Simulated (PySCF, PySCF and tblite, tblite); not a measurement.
# C₄H₇Br: conformers and averaged spectra

Aim: find the conformers of C₄H₇Br (`C=CCCBr`), weigh them, and average their properties.

Programs: PySCF 2.14.0 with density-fitted response routines of our own, and tblite 0.8.0. All values are computed, except where a source is named. Atoms count from 0 throughout.

## Step 1: The molecule as given

12 atoms, charge 0, multiplicity 1; geometry from: MMFF94s geometry.

Bonds of the start (Å): C0–C1 1.35, C0–H5 1.07, C0–H6 1.09, C1–C2 1.48, C1–H7 1.09, C2–C3 1.52, C2–H8 1.10, C2–H9 1.10, C3–Br4 1.94, C3–H10 1.10, C3–H11 1.10.

## Step 2: GFN2-xTB relaxation, conformer 1

The job: settings as JSON, then the geometry in Å.

```
{"job": {"xc": "GFN2-xTB", "basis": "xTB", "kind": "relax"}, "charge": 0, "multiplicity": 1}
C      2.037200     0.092700     0.224300
C      0.897800    -0.452700    -0.253100
C     -0.356200     0.303200    -0.500500
C     -1.497900    -0.175600     0.377200
Br    -3.128200     0.806800    -0.003700
H      2.913300    -0.506900     0.382900
H      2.094700     1.157700     0.452800
H      0.899500    -1.517600    -0.464000
H     -0.627300     0.177800    -1.559400
H     -0.210200     1.380600    -0.346500
H     -1.731400    -1.240800     0.215200
H     -1.289900    -0.026000     1.448800
```

Run with:

```sh
OMP_NUM_THREADS=1 python ens_run.py task.json out
```

One launch serves the whole session.

What it wrote:

```text
step      E/eV     max force
  0    -440.26743    2.046
  1    -440.29107    1.680
  2    -440.31221    0.186
  3    -440.31436    0.134
  4    -440.31668    0.089
  5    -440.31751    0.086
  6    -440.31876    0.086
  7    -440.31927    0.065
  8    -440.31958    0.042
  9    -440.31979    0.042
 10    -440.32011    0.063
 11    -440.32051    0.066
 12    -440.32093    0.055
 13    -440.32121    0.040
 14    -440.32121    0.040
 15    -440.32131    0.029
 16    -440.32153    0.032
 17    -440.32157    0.031
 18    -440.32163    0.023
 19    -440.32171    0.029
 20    -440.32181    0.026
 21    -440.32189    0.020
 22    -440.32194    0.022
 23    -440.32198    0.018
 24    -440.32203    0.023
 25    -440.32209    0.019
 26    -440.32213    0.013
 27    -440.32216    0.014
 28    -440.32219    0.015
 29    -440.32222    0.015
 30    -440.32225    0.011
 31    -440.32226    0.008
 32    -440.32227    0.007
 33    -440.32228    0.009
 34    -440.32228    0.007
 35    -440.32229    0.004
 36    -440.32229    0.003
```

Relaxing gained 0.055 eV and moved the atoms by 0.04 Å on average (rms).

GFN2-xTB relaxation, conformer 2:

The job: settings as JSON, then the geometry in Å.

```
{"job": {"xc": "GFN2-xTB", "basis": "xTB", "kind": "relax"}, "charge": 0, "multiplicity": 1}
C      1.950100    -0.262500    -0.370300
C      0.848100     0.501900    -0.192500
C     -0.293900     0.104500     0.702500
C     -1.628700     0.038300    -0.056000
Br    -1.711600    -1.558700    -1.168000
H      2.742000     0.073900    -1.019000
H      2.054100    -1.225200     0.104400
H      0.797000     1.465600    -0.680800
H     -0.384700     0.872600     1.479100
H     -0.103400    -0.839000     1.220300
H     -2.466500    -0.062600     0.650600
H     -1.801400     0.890500    -0.696200
```

What it wrote:

```text
step      E/eV     max force
  0    -440.24673    2.069
  1    -440.26904    1.797
  2    -440.29507    0.275
  3    -440.29891    0.186
  4    -440.30401    0.121
  5    -440.30503    0.119
  6    -440.30700    0.087
  7    -440.30750    0.078
  8    -440.30816    0.066
  9    -440.30875    0.065
 10    -440.30944    0.062
 11    -440.31002    0.056
 12    -440.31058    0.074
 13    -440.31114    0.090
 14    -440.31169    0.082
 15    -440.31217    0.057
 16    -440.31258    0.054
 17    -440.31297    0.058
 18    -440.31337    0.054
 19    -440.31375    0.050
 20    -440.31411    0.049
 21    -440.31446    0.063
 22    -440.31478    0.057
 23    -440.31506    0.043
 24    -440.31529    0.045
 25    -440.31551    0.044
 26    -440.31572    0.051
 27    -440.31590    0.033
 28    -440.31590    0.033
 29    -440.31597    0.021
 30    -440.31611    0.046
 31    -440.31618    0.034
 32    -440.31629    0.045
 33    -440.31646    0.049
 34    -440.31656    0.037
 35    -440.31672    0.032
 36    -440.31685    0.033
 37    -440.31696    0.031
 38    -440.31706    0.030
 39    -440.31716    0.032
 40    -440.31725    0.028
 41    -440.31734    0.021
 42    -440.31741    0.025
 43    -440.31746    0.023
 44    -440.31753    0.023
 45    -440.31760    0.023
 46    -440.31767    0.023
 47    -440.31773    0.019
 48    -440.31778    0.017
 49    -440.31781    0.019
 50    -440.31785    0.018
 51    -440.31788    0.014
 52    -440.31792    0.018
 53    -440.31795    0.016
 54    -440.31800    0.021
 55    -440.31805    0.024
 56    -440.31810    0.020
 57    -440.31814    0.021
 58    -440.31818    0.013
 59    -440.31820    0.013
 60    -440.31821    0.010
 61    -440.31822    0.010
 62    -440.31823    0.009
 63    -440.31824    0.008
 64    -440.31825    0.007
 65    -440.31825    0.006
 66    -440.31826    0.007
 67    -440.31827    0.009
 68    -440.31828    0.008
 69    -440.31828    0.006
 70    -440.31828    0.004
 71    -440.31829    0.005
 72    -440.31829    0.005
 73    -440.31829    0.003
```

Relaxing gained 0.072 eV and moved the atoms by 0.10 Å on average (rms).

GFN2-xTB relaxation, conformer 3:

The job: settings as JSON, then the geometry in Å.

```
{"job": {"xc": "GFN2-xTB", "basis": "xTB", "kind": "relax"}, "charge": 0, "multiplicity": 1}
C      1.969800    -0.395600     0.308700
C      0.725800     0.009400     0.647700
C     -0.243500     0.634900    -0.287000
C     -1.497400    -0.202000    -0.529200
Br    -2.687700    -0.161500     1.031000
H      2.623100    -0.836400     1.040800
H      2.335000    -0.283500    -0.708100
H      0.420500    -0.112800     1.696400
H      0.236700     0.800800    -1.259800
H     -0.527300     1.628000     0.098800
H     -2.088100     0.182000    -1.356300
H     -1.265700    -1.264000    -0.709000
```

What it wrote:

```text
step      E/eV     max force
  0    -440.24774    1.948
  1    -440.27204    1.546
  2    -440.29168    0.197
  3    -440.29459    0.155
  4    -440.29800    0.126
  5    -440.29911    0.121
  6    -440.30112    0.094
  7    -440.30207    0.107
  8    -440.30300    0.096
  9    -440.30360    0.085
 10    -440.30422    0.076
 11    -440.30488    0.063
 12    -440.30568    0.085
 13    -440.30648    0.084
 14    -440.30716    0.091
 15    -440.30770    0.075
 16    -440.30814    0.056
 17    -440.30851    0.053
 18    -440.30882    0.049
 19    -440.30910    0.056
 20    -440.30938    0.042
 21    -440.30964    0.044
 22    -440.30986    0.044
 23    -440.31004    0.047
 24    -440.31021    0.049
 25    -440.31041    0.042
 26    -440.31064    0.055
 27    -440.31087    0.057
 28    -440.31104    0.034
 29    -440.31104    0.034
 30    -440.31110    0.028
 31    -440.31126    0.030
 32    -440.31132    0.034
 33    -440.31143    0.027
 34    -440.31149    0.031
 35    -440.31156    0.023
 36    -440.31164    0.029
 37    -440.31172    0.027
 38    -440.31179    0.025
 39    -440.31184    0.024
 40    -440.31188    0.020
 41    -440.31194    0.022
 42    -440.31201    0.026
 43    -440.31210    0.025
 44    -440.31218    0.027
 45    -440.31225    0.024
 46    -440.31231    0.020
 47    -440.31236    0.017
 48    -440.31239    0.016
 49    -440.31241    0.013
 50    -440.31243    0.012
 51    -440.31245    0.013
 52    -440.31247    0.011
 53    -440.31249    0.011
 54    -440.31250    0.012
 55    -440.31252    0.013
 56    -440.31255    0.016
 57    -440.31257    0.013
 58    -440.31259    0.010
 59    -440.31261    0.009
 60    -440.31262    0.009
 61    -440.31263    0.007
 62    -440.31264    0.006
 63    -440.31264    0.005
 64    -440.31264    0.004
```

Gain 0.065 eV; displacement 0.08 Å root mean square.

## Step 3: GFN2-xTB relaxation, conformer 4

The job: settings as JSON, then the geometry in Å.

```
{"job": {"xc": "GFN2-xTB", "basis": "xTB", "kind": "relax"}, "charge": 0, "multiplicity": 1}
C      1.714600     0.649700     0.134000
C      1.071700    -0.457400    -0.269500
C     -0.397200    -0.732800    -0.256900
C     -1.295300     0.406100     0.238300
Br    -3.166900    -0.147700     0.171900
H      2.784700     0.716400     0.081100
H      1.183900     1.526600     0.511200
H      1.694700    -1.281000    -0.623300
H     -0.576200    -1.632600     0.344100
H     -0.700600    -0.988300    -1.282600
H     -1.097100     0.643600     1.291700
H     -1.215300     1.296600    -0.365800
```

What it wrote:

```text
step      E/eV     max force
  0    -440.25106    1.467
  1    -440.27017    1.147
  2    -440.28176    0.214
  3    -440.28419    0.151
  4    -440.28648    0.106
  5    -440.28748    0.091
  6    -440.28901    0.085
  7    -440.28992    0.074
  8    -440.29048    0.057
  9    -440.29082    0.043
 10    -440.29121    0.058
 11    -440.29171    0.076
 12    -440.29239    0.080
 13    -440.29322    0.088
 14    -440.29413    0.085
 15    -440.29492    0.067
 16    -440.29539    0.046
 17    -440.29559    0.035
 18    -440.29559    0.035
 19    -440.29566    0.032
 20    -440.29582    0.022
 21    -440.29585    0.019
 22    -440.29590    0.016
 23    -440.29593    0.019
 24    -440.29595    0.010
 25    -440.29596    0.009
 26    -440.29596    0.006
 27    -440.29597    0.009
 28    -440.29598    0.007
 29    -440.29598    0.005
 30    -440.29598    0.006
 31    -440.29599    0.007
 32    -440.29599    0.006
 33    -440.29599    0.004
 34    -440.29599    0.004
 35    -440.29600    0.005
 36    -440.29600    0.005
 37    -440.29600    0.003
```

The energy fell by 0.045 eV, and the atoms moved 0.05 Å (root mean square).

**GFN2-xTB relaxation, conformer 5**

The job: settings as JSON, then the geometry in Å.

```
{"job": {"xc": "GFN2-xTB", "basis": "xTB", "kind": "relax"}, "charge": 0, "multiplicity": 1}
C      1.693600     0.567600    -0.278600
C      0.989200    -0.450200     0.227300
C     -0.467200    -0.758600     0.087900
C     -1.348500     0.248300    -0.680900
Br    -1.720300     1.818800     0.416100
H      2.745000     0.665500    -0.087100
H      1.232100     1.343700    -0.895500
H      1.549100    -1.171500     0.846800
H     -0.886700    -0.923300     1.088000
H     -0.547800    -1.719500    -0.432800
H     -0.905500     0.577500    -1.613200
H     -2.331800    -0.198800    -0.884700
```

What it wrote:

```text
step      E/eV     max force
  0    -440.20963    1.252
  1    -440.23524    0.803
  2    -440.24415    0.339
  3    -440.24880    0.218
  4    -440.25255    0.142
  5    -440.25430    0.117
  6    -440.25674    0.113
  7    -440.25816    0.108
  8    -440.25928    0.086
  9    -440.26026    0.080
 10    -440.26152    0.104
 11    -440.26304    0.119
 12    -440.26492    0.123
 13    -440.26707    0.126
 14    -440.26918    0.149
 15    -440.27067    0.114
 16    -440.27143    0.058
 17    -440.27186    0.054
 18    -440.27220    0.053
 19    -440.27247    0.043
 20    -440.27268    0.038
 21    -440.27268    0.038
 22    -440.27278    0.032
 23    -440.27304    0.056
 24    -440.27311    0.049
 25    -440.27325    0.059
 26    -440.27361    0.063
 27    -440.27379    0.045
 28    -440.27402    0.041
 29    -440.27418    0.039
 30    -440.27435    0.033
 31    -440.27448    0.028
 32    -440.27459    0.034
 33    -440.27469    0.034
 34    -440.27480    0.033
 35    -440.27495    0.042
 36    -440.27510    0.034
 37    -440.27519    0.029
 38    -440.27524    0.020
 39    -440.27530    0.028
 40    -440.27536    0.029
 41    -440.27540    0.019
 42    -440.27542    0.011
 43    -440.27543    0.009
 44    -440.27545    0.011
 45    -440.27546    0.010
 46    -440.27546    0.009
 47    -440.27547    0.009
 48    -440.27548    0.009
 49    -440.27548    0.008
 50    -440.27549    0.006
 51    -440.27549    0.004
```

Relaxing gained 0.066 eV and moved the atoms by 0.09 Å on average (rms).

## Step 4: DFT optimisation, start 1: PBE0-D3(BJ)/def2-SVP

The job: settings as JSON, then the geometry in Å.

```
{"job": {"kind": "geom", "xc": "PBE0", "basis": "def2-SVP", "d3": "d3bj", "grid": 1, "maxiter": 40}, "charge": 0, "multiplicity": 1}
C      2.012091     0.086845     0.225959
C      0.900250    -0.449214    -0.239447
C     -0.353014     0.321829    -0.520024
C     -1.477177    -0.182687     0.371879
Br    -3.142365     0.780358     0.020217
H      2.893439    -0.501592     0.414252
H      2.090883     1.142344     0.429189
H      0.843516    -1.511947    -0.437446
H     -0.638099     0.189876    -1.568144
H     -0.187632     1.386369    -0.342054
H     -1.691052    -1.236118     0.193788
H     -1.249642    -0.026750     1.425804
```

What it wrote:

```text
step      E/eV     max force
  0    -74283.34750   0.8335
  1    -74283.38002   0.1666
  2    -74283.38052   0.0356
  3    -74283.38100   0.0236
```

It took 17 s on 1 thread of Intel Xeon 6975P-C, shared host; peak memory 0.49 GiB.

Relaxing gained 0.033 eV and moved the atoms by 0.03 Å on average (rms).

## Step 5: DFT optimisation, start 2: PBE0-D3(BJ)/def2-SVP

The job: settings as JSON, then the geometry in Å.

```
{"job": {"kind": "geom", "xc": "PBE0", "basis": "def2-SVP", "d3": "d3bj", "grid": 1, "maxiter": 40}, "charge": 0, "multiplicity": 1}
C      1.891892    -0.288053    -0.382654
C      0.846606     0.490068    -0.180048
C     -0.289182     0.151108     0.735639
C     -1.599923     0.026256    -0.026679
Br    -1.546836    -1.471787    -1.283536
H      2.680372    -0.016894    -1.063121
H      2.002088    -1.232898     0.124089
H      0.748812     1.431127    -0.706699
H     -0.414243     0.947552     1.477118
H     -0.078009    -0.780956     1.264057
H     -2.437955    -0.170182     0.640854
H     -1.802423     0.913973    -0.625048
```

What it wrote:

```text
step      E/eV     max force
  0    -74283.33554   0.8379
  1    -74283.37587   0.1476
  2    -74283.37726   0.0866
  3    -74283.37779   0.0464
  4    -74283.37773   0.0415
  5    -74283.37783   0.0081
```

Wall time 27 s (1 thread of Intel Xeon 6975P-C, shared host); peak memory 0.48 GiB.

The energy fell by 0.042 eV, and the atoms moved 0.07 Å (root mean square).

## Step 6: DFT optimisation, start 3: PBE0-D3(BJ)/def2-SVP

The job: settings as JSON, then the geometry in Å.

```
{"job": {"kind": "geom", "xc": "PBE0", "basis": "def2-SVP", "d3": "d3bj", "grid": 1, "maxiter": 40}, "charge": 0, "multiplicity": 1}
C      1.934814    -0.391633     0.338317
C      0.718673     0.015821     0.645019
C     -0.228122     0.645787    -0.329609
C     -1.487220    -0.187907    -0.519317
Br    -2.561431    -0.266857     1.113408
H      2.584252    -0.844356     1.067465
H      2.337646    -0.281615    -0.656022
H      0.335456    -0.103611     1.650044
H      0.255447     0.750011    -1.304746
H     -0.505990     1.643250     0.024125
H     -2.137166     0.239775    -1.281800
H     -1.245160    -1.219351    -0.772911
```

What it wrote:

```text
step      E/eV     max force
  0    -74283.35272   0.7936
  1    -74283.38786   0.1732
  2    -74283.38840   0.0408
  3    -74283.38881   0.0211
```

Run time: 17 s. Hardware: 1 thread of Intel Xeon 6975P-C, shared host; peak memory 0.47 GiB.

The energy fell by 0.036 eV, and the atoms moved 0.04 Å (root mean square).

## Step 7: DFT optimisation, start 4: PBE0-D3(BJ)/def2-SVP

The job: settings as JSON, then the geometry in Å.

```
{"job": {"kind": "geom", "xc": "PBE0", "basis": "def2-SVP", "d3": "d3bj", "grid": 1, "maxiter": 40}, "charge": 0, "multiplicity": 1}
C      1.660741     0.653712     0.134963
C      1.072751    -0.459605    -0.259941
C     -0.398003    -0.750317    -0.268289
C     -1.267243     0.482748    -0.422344
Br    -3.160041    -0.009520    -0.419555
H      2.731284     0.760067     0.100349
H      1.118624     1.505461     0.508461
H      1.674555    -1.281724    -0.626204
H     -0.655090    -1.264777     0.663916
H     -0.608796    -1.451002    -1.083468
H     -1.134520     1.177941     0.405365
H     -1.087894     0.988685    -1.369843
```

What it wrote:

```text
step      E/eV     max force
  0    -74283.29785   0.7629
  1    -74283.34768   0.1684
  2    -74283.35091   0.5130
  3    -74283.35795   0.3638
  4    -74283.36025   0.2756
  5    -74283.36814   0.1975
  6    -74283.37005   0.1541
  7    -74283.37194   0.0583
  8    -74283.37277   0.0788
  9    -74283.37304   0.0228
```

Wall time 43 s (1 thread of Intel Xeon 6975P-C, shared host); peak memory 0.49 GiB.

Relaxing gained 0.075 eV and moved the atoms by 0.26 Å on average (rms).

## Step 8: DFT optimisation, start 5: PBE0-D3(BJ)/def2-SVP

The job: settings as JSON, then the geometry in Å.

```
{"job": {"kind": "geom", "xc": "PBE0", "basis": "def2-SVP", "d3": "d3bj", "grid": 1, "maxiter": 40}, "charge": 0, "multiplicity": 1}
C      1.616240     0.590340    -0.263195
C      0.981605    -0.451538     0.238399
C     -0.469690    -0.796483     0.075017
C     -1.156399    -0.206386    -1.141018
Br    -1.331905     1.737718    -1.003135
H      2.666103     0.741422    -0.080046
H      1.139803     1.346101    -0.863330
H      1.524712    -1.170017     0.839520
H     -1.003161    -0.487844     0.980134
H     -0.557952    -1.887926     0.010897
H     -0.603041    -0.403358    -2.057517
H     -2.172628    -0.586784    -1.237416
```

What it wrote:

```text
step      E/eV     max force
  0    -74283.22714   0.8493
  1    -74283.33135   0.1846
  2    -74283.34245   0.5358
  3    -74283.34686   0.3779
  4    -74283.35757   0.1238
  5    -74283.35961   0.2237
  6    -74283.36196   0.1576
  7    -74283.36369   0.1497
  8    -74283.36455   0.0333
  9    -74283.36465   0.0161
```

Run time: 41 s. Hardware: 1 thread of Intel Xeon 6975P-C, shared host; peak memory 0.48 GiB.

Gain 0.138 eV; displacement 0.24 Å root mean square.

## Step 9: Shieldings, conformer 1: PBE0/pcSseg-1

The job: settings as JSON, then the geometry in Å.

```
{"job": {"xc": "PBE0", "basis": "pcSseg-1", "kind": "nmr", "pop": true}, "charge": 0, "multiplicity": 1}
C      2.023254     0.083634     0.237322
C      0.903463    -0.445900    -0.255858
C     -0.358732     0.315909    -0.524473
C     -1.484281    -0.169234     0.372633
Br    -3.151431     0.768191     0.019108
H      2.912910    -0.525433     0.416706
H      2.094040     1.150616     0.472029
H      0.875996    -1.520699    -0.476355
H     -0.662364     0.186620    -1.577122
H     -0.197431     1.393291    -0.365523
H     -1.698463    -1.235793     0.222713
H     -1.255763    -0.001889     1.432791
```

What it wrote:

```text
coarse grid: 45360 points
cycle   1  E = -2729.9546920993  dE = -8.682e-01  |g| = 7.199e-01  |ddm| = 3.041e+00
cycle   2  E = -2729.9612165523  dE = -6.524e-03  |g| = 4.082e-01  |ddm| = 4.924e-01
cycle   3  E = -2729.9813253112  dE = -2.011e-02  |g| = 1.153e-01  |ddm| = 3.378e-01
cycle   4  E = -2729.9842829100  dE = -2.958e-03  |g| = 2.921e-02  |ddm| = 1.151e-01
cycle   5  E = -2729.9844513331  dE = -1.684e-04  |g| = 1.132e-02  |ddm| = 2.772e-02
cycle   6  E = -2729.9844855892  dE = -3.426e-05  |g| = 9.861e-04  |ddm| = 1.101e-02
cycle   7  E = -2729.9844857654  dE = -1.763e-07  |g| = 4.626e-04  |ddm| = 1.091e-03
final grid: 95512 points
cycle   8  E = -2729.9844880956  dE =  3.286e-08  |g| = 6.576e-04  |ddm| = 1.291e-03
cycle   9  E = -2729.9844879933  dE =  1.023e-07  |g| = 9.381e-04  |ddm| = 1.314e-03
cycle  10  E = -2729.9844881880  dE = -1.948e-07  |g| = 4.505e-05  |ddm| = 7.601e-04
cycle  11  E = -2729.9844881884  dE = -3.793e-10  |g| = 5.940e-06  |ddm| = 3.808e-05
converged SCF energy = -2729.9844881884

GIAO shielding tensors (ppm)
atom      isotropic    diamagn.    paramagn.     s11        s22        s33       span
  0 C       57.878     254.070    -196.193    -56.792     76.969    153.455    210.247
  1 C       40.375     256.120    -215.745    -82.327     49.880    153.571    235.898
  2 C      140.910     246.889    -105.979    117.515    135.178    170.036     52.521
  3 C      143.460     245.207    -101.747    114.228    143.777    172.374     58.147
  4 Br    2311.208    3121.023    -809.815   1831.351   2069.912   3032.362   1201.011
  5 H       25.883      28.715      -2.832     23.041     24.851     29.757      6.716
  6 H       25.771      30.643      -4.872     22.209     25.090     30.014      7.804
  7 H       25.419      31.086      -5.667     22.963     24.699     28.595      5.632
  8 H       28.797      29.515      -0.718     24.365     29.597     32.428      8.063
  9 H       29.007      30.817      -1.811     24.617     29.422     32.981      8.363
 10 H       28.110      28.788      -0.678     21.209     27.930     35.191     13.982
 11 H       28.300      28.897      -0.597     21.786     28.172     34.942     13.156
```

It took 16 s on 1 thread of Intel Xeon 6975P-C, shared host; peak memory 0.81 GiB.

This run: HOMO -7.72 eV, LUMO -0.43 eV; dipole 1.96 D.

The fields below are evaluated on a grid from the run's orbitals.

Frontier orbitals at PBE0/pcSseg-1, with the share of their density that lies nearest to each atom:

```csv
orbital,energy (eV),lies on
HOMO,-7.72,"Br4 35 %; C0, C1 about 22 % each"
LUMO,-0.43,"Br4 21 %; C0, C1 about 19 % each; C3 12 %"
```

ELF in a plane through or near 6 of the atoms.

Values, 10 rows by 14 columns:
```
0.00 0.00 0.00 0.00 0.00 0.00 0.00 0.00 0.00 0.00 0.00 0.00 0.00 0.00
0.00 0.00 0.00 0.00 0.00 0.00 0.00 0.00 0.00 0.00 0.01 0.01 0.00 0.00
0.00 0.00 0.00 0.05 0.74 0.36 0.03 0.90 0.04 0.21 0.70 0.55 0.09 0.00
0.00 0.00 0.00 0.37 0.99 0.94 0.10 0.99 0.23 0.43 0.88 0.81 0.29 0.01
0.00 0.00 0.04 0.31 0.77 0.62 0.12 0.58 0.50 0.57 0.55 0.45 0.66 0.07
0.00 0.00 0.81 1.00 0.84 0.86 0.56 0.47 0.35 0.51 0.62 0.82 0.74 0.08
0.00 0.00 0.45 0.98 0.49 0.33 0.72 0.04 0.92 0.97 0.07 0.45 0.32 0.00
0.00 0.00 0.00 0.01 0.00 0.38 0.77 0.01 0.94 0.99 0.02 0.00 0.00 0.00
0.00 0.00 0.00 0.00 0.00 0.03 0.08 0.00 0.05 0.13 0.00 0.00 0.00 0.00
0.00 0.00 0.00 0.00 0.00 0.00 0.00 0.00 0.00 0.00 0.00 0.00 0.00 0.00
```
The map spans 11.6 Å across and 8.1 Å up, centred on the molecule. Atoms in the plane (x, y in Å): C0 (-2.0, 0.2), C3 (1.5, -0.3), Br4 (3.2, 0.6), H5 (-2.9, -0.4), H6 (-2.0, 1.2), H10 (1.6, -1.3).

On the surface of density 0.002 e/bohr³ the electrostatic potential runs from -0.69 V near Br4 to 0.98 V near H10.

(Part 1 of 3 ends here.)
